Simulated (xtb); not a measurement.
# C3H7BO (SMILES BC(=O)CC): an attempt with xtb

Wanted: energy and one-electron properties of C3H7BO.

Program for the calculation: xtb 6.7.1.

9 further runs of the same task are left out: 4 that didn't finish, 5 set aside as unsound or not needed.

## (1) The structure to begin with

The species is C3H7BO (12 atoms), meant as a singlet with charge 0. As SMILES, `BC(=O)CC`.

Bond lengths: C2–O3 1.205 Å, C2–C4 1.554 Å, C4–C5 1.524 Å, B1–H6 1.167 Å, B1–H7 1.166 Å, C4–H8 1.092 Å, C4–H9 1.093 Å, C5–H10 1.088 Å, C5–H11 1.088 Å, C5–H12 1.087 Å. Some angles: O3–C2–C4 120.9°, C2–C4–C5 109.7°, C2–C4–H8 106.7°, C2–C4–H9 110.7°, C5–C4–H8 110.4°, C5–C4–H9 110.8°, C4–C5–H10 110.5°, C4–C5–H11 110.5°, C4–C5–H12 109.7°, H8–C4–H9 108.4°. A long bond or contact: B1–C2 1.930 Å.

## (2) The run

The input, input.inp:

```
$chrg 0
$spin 0
$scc
   guess=sad
$end
```

The input, struc.xyz:

```xyz
12
C3H7BO
B     -1.433150     0.309377     1.756088
C     -0.094274     0.977145     0.536593
O      0.709186     1.873331     0.481700
C     -0.220217    -0.053304    -0.619253
C      1.127612    -0.722731    -0.861519
H     -2.543743     0.637420     1.615545
H     -1.137243    -0.528523     2.511653
H     -0.531844     0.504707    -1.504351
H     -0.988418    -0.797160    -0.391210
H      1.421278    -1.313035     0.003417
H      1.077684    -1.378625    -1.727767
H      1.886724     0.035747    -1.035317
```

Command:

```sh
xtb struc.xyz --gbsa dmso --iterations 4 -I input.inp --lmo --molden | tee out.txt
```

What it wrote:

```text
* xtb version 6.7.1
   ID    Z sym.   atoms
    1    5 B      1
    2    6 C      2, 4, 5
    3    8 O      3
    4    1 H      6-12

           -------------------------------------------------
          |                Calculation Setup                |
           -------------------------------------------------

          program call               : xtb struc.xyz --gbsa dmso --iterations 4 -I input.inp --lmo --molden
          coordinate file            : struc.xyz
          omp threads                :                     1

           -------------------------------------------------
          |                 G F N 2 - x T B                 |
           -------------------------------------------------

[... 2 lines left out ...]
        zeta-weighting                 0.500000
[... 52 lines left out ...]
          :  -> SCF convergence          0.1000000E-05 Eh   :
          :  -> wf. convergence          0.1000000E-03 e    :
[... 11 lines left out ...]
   *** convergence criteria cannot be satisfied within 4 iterations ***
[... 19 lines left out ...]
 dipole moment (au) with gauge at origin
[... 5 lines left out ...]
 converged in     18 iterations, threshold :   0.96243602D-06
 lmo centers(Z=2) and atoms on file <lmocent.coord>
 LMO Fii/eV  ncent    charge center   contributions...
    1 pi    -16.24   1.91   0.39396   3.16353   0.78185    3  O :  0.61    2  C :  0.39
    2 pi    -16.24   1.91   1.05062   2.60026   1.20564    3  O :  0.61    2  C :  0.39
    3 LP    -14.67   1.05   1.55600   4.67709   2.09253    3  O :  0.98
[... 10 lines of this table left out ...]
   14 sigma -12.67   1.98  -1.22149   1.43682   2.10071    2  C :  0.55    1  B :  0.44
 starting deloc pi regularization ...
 thr    2.2000000000000002      # pi deloc LMO           1
 files:
 coordprot.0/xtbscreen.xyz/xtblmoinfo/lmocent.coord
 with protonation site input, xtbdock and
 LMO center info written

 SCC (total)                   0 d,  0 h,  0 min,  0.004 sec
 SCC setup                      ...        0 min,  0.000 sec (  5.901%)
 Dispersion                     ...        0 min,  0.000 sec (  1.047%)
 classical contributions        ...        0 min,  0.000 sec (  0.216%)
 integral evaluation            ...        0 min,  0.001 sec ( 11.526%)
 iterations                     ...        0 min,  0.001 sec ( 23.511%)
 molecular gradient             ...        0 min,  0.001 sec ( 26.094%)
 printout                       ...        0 min,  0.001 sec ( 31.378%)

########################################################################
[ERROR] Program stopped due to fatal error
-3- Single point calculation terminated
-2- xtb_calculator_singlepoint: Electronic structure method terminated
-1- scf: Self consistent charge iterator did not converge
########################################################################
```

Standard error:

```text
ERROR STOP
Error termination. Backtrace:
abnormal termination of xtb
```

It took 0.035 s on 1 thread of Arm Neoverse V1, shared host.

## (3) What went wrong

The iterations ended before the threshold was met.

The telling line is `1- scf: Self consistent charge iterator did not converge`. The fault: the iteration cap is too low for convergence. To mend it: iteration cap at its default in place of 4.
